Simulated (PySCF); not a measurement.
# C₅H₆INO: NMR shieldings, spin-spin couplings

What do calculations give for the NMR shieldings, spin-spin couplings of C₅H₆INO (`C=C=C(CI)C(N)=O`)?

Programs: PySCF 2.14.0, with routines of our own; each step states its level. All values are computed. Atoms count from 0.

## 1. The starting structure

14 atoms, charge 0, multiplicity 1; geometry from: GFN2-xTB.

## 2. NMR shieldings: PBE/pcJ-1 I:dyall-v2z, non-relativistic

Job settings and geometry (Å):

```
{"job": {"kind": "hnmr", "xc": "PBE", "basis": {"default": "pcJ-1", "I": "dyall-v2z"}, "rel": "nr"}, "charge": 0, "multiplicity": 1}
C     -2.168116    -0.777631     0.874866
C     -0.948792    -0.536152     0.521036
C      0.275705    -0.271682     0.151683
C      1.333339    -1.310721     0.028605
I      2.426343    -1.534800     1.896969
C      0.714217     1.120412    -0.201993
N     -0.122924     2.099578     0.204530
O      1.736810     1.333485    -0.814225
H     -2.932079    -1.027787     0.155848
H     -2.471745    -0.755825     1.909849
H      0.933082    -2.293784    -0.198205
H      2.072589    -0.997996    -0.704960
H     -0.959878     1.897652     0.721481
H      0.110771     3.054779    -0.007601
```

Level: PBE/pcJ-1 I:dyall-v2z GIAO NMR shielding, non-relativistic, Gaussian nuclei, gas phase.

Command:

```
$ OMP_NUM_THREADS=1 python heavy_run.py task.json out
```

The driver reads the jobs from task.json and runs them one after another.

The log of the run:

```text
non-relativistic SCF
coarse grid: 59064 points
cycle   1  E = -7243.2202592220  dE = -2.438e+02  |g| = 9.776e+00  |ddm| = 4.345e+00
cycle   2  E = -7240.2451031163  dE =  2.975e+00  |g| = 4.090e+00  |ddm| = 5.138e+00
cycle   3  E = -7228.6265179925  dE =  1.162e+01  |g| = 6.813e+00  |ddm| = 2.271e+01
cycle   4  E = -7242.4733365110  dE = -1.385e+01  |g| = 2.554e+00  |ddm| = 2.306e+01
cycle   5  E = -7241.3099464413  dE =  1.163e+00  |g| = 2.292e+00  |ddm| = 3.905e+00
cycle   6  E = -7243.5012503299  dE = -2.191e+00  |g| = 7.982e-01  |ddm| = 3.593e+00
cycle   7  E = -7243.5449020737  dE = -4.365e-02  |g| = 6.962e-01  |ddm| = 1.451e+00
cycle   8  E = -7243.6614540547  dE = -1.166e-01  |g| = 1.771e-01  |ddm| = 7.026e-01
cycle   9  E = -7243.6675093210  dE = -6.055e-03  |g| = 9.839e-02  |ddm| = 2.569e-01
cycle  10  E = -7243.6697012167  dE = -2.192e-03  |g| = 3.706e-02  |ddm| = 1.272e-01
cycle  11  E = -7243.6700080473  dE = -3.068e-04  |g| = 1.489e-02  |ddm| = 4.549e-02
cycle  12  E = -7243.6700586406  dE = -5.059e-05  |g| = 4.746e-03  |ddm| = 1.638e-02
cycle  13  E = -7243.6700631511  dE = -4.510e-06  |g| = 2.473e-03  |ddm| = 6.962e-03
final grid: 124520 points
cycle  14  E = -7243.6702639656  dE =  5.158e-06  |g| = 5.047e-03  |ddm| = 8.176e-03
cycle  15  E = -7243.6702301209  dE =  3.384e-05  |g| = 1.220e-02  |ddm| = 1.681e-02
cycle  16  E = -7243.6702699711  dE = -3.985e-05  |g| = 1.807e-03  |ddm| = 1.228e-02
cycle  17  E = -7243.6702706862  dE = -7.151e-07  |g| = 4.532e-04  |ddm| = 1.772e-03
cycle  18  E = -7243.6702707194  dE = -3.315e-08  |g| = 2.419e-04  |ddm| = 5.896e-04
cycle  19  E = -7243.6702707298  dE = -1.044e-08  |g| = 8.305e-05  |ddm| = 2.499e-04
cycle  20  E = -7243.6702707315  dE = -1.633e-09  |g| = 2.055e-05  |ddm| = 8.412e-05
converged SCF energy = -7243.6702707315
check of the scalar solution
cycle   1  E = -7243.6702707314  dE = -7.244e+03  |FDS-SDF| = 2.055e-05
cycle   2  E = -7243.6702707309  dE =  4.602e-10  |FDS-SDF| = 5.065e-05
converged, E = -7243.6702707309

Field gradients (au) and densities at the nuclei (bohr^-3)
atom        Vxx        Vyy        Vzz        centre      nuclear mean
  0 C     -0.0531    -0.0988     0.1519        125.551        125.548
  1 C      0.1874     0.2089    -0.3963        125.883        125.881
  2 C     -0.0162    -0.0799     0.0960        125.549        125.546
  3 C     -0.0874    -0.2754     0.3628        125.539        125.537
  4 I     -5.0266    -5.3465    10.3732     104154.501     103778.139
  5 C     -0.0741    -0.2178     0.2919        125.618        125.616
  6 N      0.4447     0.4930    -0.9377        203.220        203.213
  7 O      0.6695     0.7665    -1.4360        309.191        309.178
  8 H     -0.1535    -0.1728     0.3264          0.478          0.478
  9 H     -0.1533    -0.1723     0.3256          0.478          0.478
 10 H     -0.1459    -0.1569     0.3028          0.485          0.485
 11 H     -0.1399    -0.1514     0.2912          0.478          0.478
 12 H     -0.1616    -0.2429     0.4045          0.477          0.477
 13 H     -0.1658    -0.2379     0.4037          0.475          0.475

Core orbital energies (eV)
atom   shell        mean    spread
  4 I  1s       -31645.066   0.000
  4 I  2s        -4766.665   0.000
  4 I  3s         -958.998   0.000
  4 I  4s         -165.805   0.000
  4 I  5s          -15.899   0.000
  4 I  2p        -4479.372   0.065
  4 I  3p         -838.187   0.170
  4 I  4p         -123.557   0.424
  4 I  3d         -613.652   0.148
  4 I  4d          -51.594   0.460

Shielding tensors (ppm)
atom      isotropic    diamagn.    paramagn.     s11        s22        s33       span
  0 C       101.04      261.21     -160.17      14.68     124.01     164.44     149.76
  1 C       -41.57      254.00     -295.57     -66.75     -40.80     -17.16      49.59
  2 C        73.42      255.70     -182.27      -3.94      92.11     132.11     136.05
  3 C       154.22      244.65      -90.43     123.39     167.23     172.04      48.64
  4 I      3429.43     5503.33    -2073.90    2109.08    2833.99    5345.21    3236.13
  5 C        21.49      244.68     -223.19     -66.48      40.02      90.94     157.42
  6 N       149.19      324.32     -175.13      52.79     160.71     234.07     181.29
  7 O       -81.50      402.33     -483.82    -400.76    -181.42     337.69     738.44
  8 H        26.44       30.62       -4.18      24.27      24.63      30.42       6.15
  9 H        26.41       30.24       -3.83      24.26      24.97      30.01       5.75
 10 H        28.13       28.94       -0.81      20.72      26.61      37.07      16.35
 11 H        27.30       29.17       -1.87      21.31      24.76      35.83      14.52
 12 H        26.05       32.23       -6.18      19.53      27.14      31.48      11.95
 13 H        27.16       30.23       -3.07      22.27      23.64      35.55      13.28
```

Run time: 48 s. Hardware: 1 thread of Arm Neoverse V2, shared host; peak memory 1.5 GiB.

## 3. Spin-spin couplings: PBE/pcJ-1 I:dyall-v2z, non-relativistic

Settings changed since step 2:

```diff
@@ -1,2 +1,2 @@
-{"job": {"kind": "hnmr", "xc": "PBE", "basis": {"default": "pcJ-1", "I": "dyall-v2z"}, "rel": "nr"}, "charge": 0, "multiplicity": 1}
+{"job": {"kind": "hj", "xc": "PBE", "basis": {"default": "pcJ-1", "I": "dyall-v2z"}, "rel": "nr", "atoms": [4]}, "charge": 0, "multiplicity": 1}
 C     -2.168116    -0.777631     0.874866
```

Level: PBE/pcJ-1 I:dyall-v2z indirect spin-spin coupling, non-relativistic, Gaussian nuclei, gas phase.

The log of the run:

```text
non-relativistic SCF
coarse grid: 59064 points
cycle   1  E = -7243.2202592220  dE = -2.438e+02  |g| = 9.776e+00  |ddm| = 4.345e+00
cycle   2  E = -7240.2451031163  dE =  2.975e+00  |g| = 4.090e+00  |ddm| = 5.138e+00
cycle   3  E = -7228.6265179925  dE =  1.162e+01  |g| = 6.813e+00  |ddm| = 2.271e+01
cycle   4  E = -7242.4733365110  dE = -1.385e+01  |g| = 2.554e+00  |ddm| = 2.306e+01
cycle   5  E = -7241.3099464413  dE =  1.163e+00  |g| = 2.292e+00  |ddm| = 3.905e+00
cycle   6  E = -7243.5012503299  dE = -2.191e+00  |g| = 7.982e-01  |ddm| = 3.593e+00
cycle   7  E = -7243.5449020737  dE = -4.365e-02  |g| = 6.962e-01  |ddm| = 1.451e+00
cycle   8  E = -7243.6614540547  dE = -1.166e-01  |g| = 1.771e-01  |ddm| = 7.026e-01
cycle   9  E = -7243.6675093210  dE = -6.055e-03  |g| = 9.839e-02  |ddm| = 2.569e-01
cycle  10  E = -7243.6697012167  dE = -2.192e-03  |g| = 3.706e-02  |ddm| = 1.272e-01
cycle  11  E = -7243.6700080473  dE = -3.068e-04  |g| = 1.489e-02  |ddm| = 4.549e-02
cycle  12  E = -7243.6700586406  dE = -5.059e-05  |g| = 4.746e-03  |ddm| = 1.638e-02
cycle  13  E = -7243.6700631511  dE = -4.510e-06  |g| = 2.473e-03  |ddm| = 6.962e-03
final grid: 124520 points
cycle  14  E = -7243.6702639656  dE =  5.158e-06  |g| = 5.047e-03  |ddm| = 8.176e-03
cycle  15  E = -7243.6702301209  dE =  3.384e-05  |g| = 1.220e-02  |ddm| = 1.681e-02
cycle  16  E = -7243.6702699711  dE = -3.985e-05  |g| = 1.807e-03  |ddm| = 1.228e-02
cycle  17  E = -7243.6702706862  dE = -7.151e-07  |g| = 4.532e-04  |ddm| = 1.772e-03
cycle  18  E = -7243.6702707194  dE = -3.315e-08  |g| = 2.419e-04  |ddm| = 5.896e-04
cycle  19  E = -7243.6702707298  dE = -1.044e-08  |g| = 8.305e-05  |ddm| = 2.499e-04
cycle  20  E = -7243.6702707315  dE = -1.633e-09  |g| = 2.055e-05  |ddm| = 8.412e-05
converged SCF energy = -7243.6702707315
two-component SCF
cycle   1  E = -7243.6702707314  dE = -7.244e+03  |FDS-SDF| = 2.055e-05
cycle   2  E = -7243.6702707311  dE =  3.593e-10  |FDS-SDF| = 5.065e-05
converged, E = -7243.6702707311

Indirect spin-spin couplings
  i        j     bonds      J/Hz   K/1e19 T2/J   anisotropy/Hz
  4 127I    0  13C    4       -1.27       -2.09        -8.6
  4 127I    1  13C    3        5.18        8.51        20.5
  4 127I    2  13C    2       -0.98       -1.61        32.9
  4 127I    3  13C    1      -63.94     -105.06        80.1
  4 127I    5  13C    3        0.37        0.60         3.2
  4 127I    6  15N    4       -0.05        0.20         0.7
  4 127I    7  17O    4       -0.45        1.37        -3.3
  4 127I    8   1H    5        6.19        2.56        26.3
  4 127I    9   1H    5        6.22        2.57        27.4
  4 127I   10   1H    2       22.82        9.43       -29.5
  4 127I   11   1H    2       21.31        8.80       -29.7
  4 127I   12   1H    5       -0.06       -0.03         1.4
  4 127I   13   1H    5       -0.06       -0.02         1.4
```

Run time: 45 s. Hardware: 1 thread of Arm Neoverse V2, shared host; peak memory 1.4 GiB.

## 4. NMR shieldings: PBE/pcJ-1 I:dyall-v2z, spin-free

Settings changed since step 3:

```diff
@@ -1,2 +1,2 @@
-{"job": {"kind": "hj", "xc": "PBE", "basis": {"default": "pcJ-1", "I": "dyall-v2z"}, "rel": "nr", "atoms": [4]}, "charge": 0, "multiplicity": 1}
+{"job": {"kind": "hnmr", "xc": "PBE", "basis": {"default": "pcJ-1", "I": "dyall-v2z"}, "rel": "sf"}, "charge": 0, "multiplicity": 1}
 C     -2.168116    -0.777631     0.874866
```

Method: PBE/pcJ-1 I:dyall-v2z GIAO NMR shielding, spin-free X2C, Gaussian nuclei, gas phase.

The log of the run:

```text
spin-free SCF
coarse grid: 59064 points
cycle   1  E = -7438.9427104690  dE =  7.928e-01  |g| = 9.894e-01  |ddm| = 3.625e+00
cycle   2  E = -7436.1462897093  dE =  2.796e+00  |g| = 2.921e+00  |ddm| = 4.631e+00
cycle   3  E = -7438.9583633513  dE = -2.812e+00  |g| = 8.015e-01  |ddm| = 4.519e+00
cycle   4  E = -7439.1084574354  dE = -1.501e-01  |g| = 2.600e-01  |ddm| = 8.982e-01
cycle   5  E = -7439.1055626440  dE =  2.895e-03  |g| = 2.833e-01  |ddm| = 5.667e-01
cycle   6  E = -7439.1251380893  dE = -1.958e-02  |g| = 6.424e-02  |ddm| = 2.766e-01
cycle   7  E = -7439.1257997273  dE = -6.616e-04  |g| = 3.974e-02  |ddm| = 1.088e-01
cycle   8  E = -7439.1261315104  dE = -3.318e-04  |g| = 8.377e-03  |ddm| = 4.291e-02
cycle   9  E = -7439.1261375214  dE = -6.011e-06  |g| = 6.436e-03  |ddm| = 1.222e-02
cycle  10  E = -7439.1261480098  dE = -1.049e-05  |g| = 1.983e-03  |ddm| = 6.555e-03
cycle  11  E = -7439.1261489288  dE = -9.190e-07  |g| = 5.191e-04  |ddm| = 2.304e-03
final grid: 124520 points
cycle  12  E = -7439.1270814518  dE = -6.507e-06  |g| = 6.242e-03  |ddm| = 3.694e-03
cycle  13  E = -7439.1270792396  dE =  2.212e-06  |g| = 3.346e-03  |ddm| = 3.564e-03
cycle  14  E = -7439.1270727689  dE =  6.471e-06  |g| = 6.339e-03  |ddm| = 7.660e-03
cycle  15  E = -7439.1270816078  dE = -8.839e-06  |g| = 9.444e-04  |ddm| = 5.493e-03
cycle  16  E = -7439.1270818058  dE = -1.980e-07  |g| = 1.481e-04  |ddm| = 9.515e-04
cycle  17  E = -7439.1270818110  dE = -5.193e-09  |g| = 2.394e-05  |ddm| = 1.240e-04
converged SCF energy = -7439.1270818110
check of the scalar solution
cycle   1  E = -7439.1270818109  dE = -7.439e+03  |FDS-SDF| = 2.394e-05
cycle   2  E = -7439.1270818102  dE =  6.366e-10  |FDS-SDF| = 5.578e-05
converged, E = -7439.1270818102

Field gradients (au) and densities at the nuclei (bohr^-3)
atom        Vxx        Vyy        Vzz        centre      nuclear mean
  0 C     -0.0525    -0.0981     0.1506        126.130        126.128
  1 C      0.1875     0.2093    -0.3968        126.465        126.463
  2 C     -0.0185    -0.0799     0.0984        126.130        126.127
  3 C     -0.0872    -0.2774     0.3646        126.124        126.121
  4 I     -5.9090    -6.2809    12.1899     246112.716     238292.529
  5 C     -0.0737    -0.2182     0.2919        126.199        126.197
  6 N      0.4454     0.4936    -0.9390        204.517        204.512
  7 O      0.6692     0.7696    -1.4388        311.798        311.787
  8 H     -0.1534    -0.1728     0.3262          0.478          0.478
  9 H     -0.1532    -0.1723     0.3255          0.478          0.478
 10 H     -0.1461    -0.1568     0.3029          0.485          0.485
 11 H     -0.1401    -0.1511     0.2913          0.478          0.478
 12 H     -0.1614    -0.2428     0.4042          0.477          0.477
 13 H     -0.1657    -0.2377     0.4034          0.475          0.475
without picture change
  4 I                           13.2767                    538550.463

Core orbital energies (eV)
atom   shell        mean    spread
  4 I  1s       -32916.509   0.000
  4 I  2s        -5085.126   0.000
  4 I  3s        -1025.683   0.000
  4 I  4s         -179.201   0.000
  4 I  5s          -17.051   0.000
  4 I  2p        -4567.694   0.066
  4 I  3p         -857.562   0.174
  4 I  4p         -126.424   0.433
  4 I  3d         -603.998   0.153
  4 I  4d          -49.147   0.482

vertical triplet (scalar unrestricted SCF): 3.474 eV

Shielding tensors (ppm)
atom      isotropic    diamagn.    paramagn.     s11        s22        s33       span
  0 C       101.22      261.24     -160.02      14.98     124.30     164.40     149.42
  1 C       -41.74      254.14     -295.88     -66.98     -40.75     -17.49      49.49
  2 C        73.09      255.79     -182.70      -4.34      91.53     132.06     136.40
  3 C       150.64      244.93      -94.29     118.45     164.64     168.85      50.40
  4 I      3311.75     5558.58    -2246.83    1786.32    2613.56    5535.36    3749.03
  5 C        21.42      244.82     -223.39     -66.72      40.20      90.79     157.51
  6 N       149.23      324.37     -175.14      52.94     160.60     234.15     181.20
  7 O       -81.89      402.42     -484.31    -401.15    -181.94     337.43     738.58
  8 H        26.44       30.62       -4.18      24.28      24.63      30.41       6.13
  9 H        26.41       30.23       -3.82      24.27      24.96      29.99       5.72
 10 H        28.07       28.99       -0.92      20.81      26.59      36.82      16.01
 11 H        27.24       29.22       -1.98      21.37      24.78      35.56      14.20
 12 H        26.04       32.22       -6.19      19.51      27.13      31.47      11.96
 13 H        27.15       30.22       -3.08      22.27      23.66      35.52      13.25
```

Run time: 86 s. Hardware: 1 thread of Arm Neoverse V2, shared host; peak memory 1.5 GiB.

## 5. Shieldings side by side

```tsv
run	I4	C3	O7	C2	C0	C1	C5	time
step 2, PBE/pcJ-1 I:dyall-v2z, non-relativistic	3429.4	154.2	-81.5	73.4	101.0	-41.6	21.5	48 s
step 4, PBE/pcJ-1 I:dyall-v2z, spin-free	3311.7	150.6	-81.9	73.1	101.2	-41.7	21.4	86 s
```

## 6. Results

| quantity | value |
| --- | --- |
| shieldings (step 2, PBE/pcJ-1 I:dyall-v2z, non-relativistic) | C0 101.0, C1 -41.6, C2 73.4, C3 154.2, I4 3429.4, C5 21.5, N6 149.2, O7 -81.5 ppm |
| largest reduced coupling (step 3, PBE/pcJ-1 I:dyall-v2z, non-relativistic) | I4–C3: J = -63.9 Hz, K = -105·10¹⁹ T²/J |
| shieldings (step 4, PBE/pcJ-1 I:dyall-v2z, spin-free) | C0 101.2, C1 -41.7, C2 73.1, C3 150.6, I4 3311.7, C5 21.4, N6 149.2, O7 -81.9 ppm |

**Reading.** In step 2, I4 has the widest tensor, 3236 ppm. Couplings to heavy atoms from non-relativistic runs lack large relativistic terms. I4 moves most between the runs, by 118 ppm; the labels say what changes from run to run. No run holds spin-orbit coupling, which is large for shieldings at and beside heavy atoms.
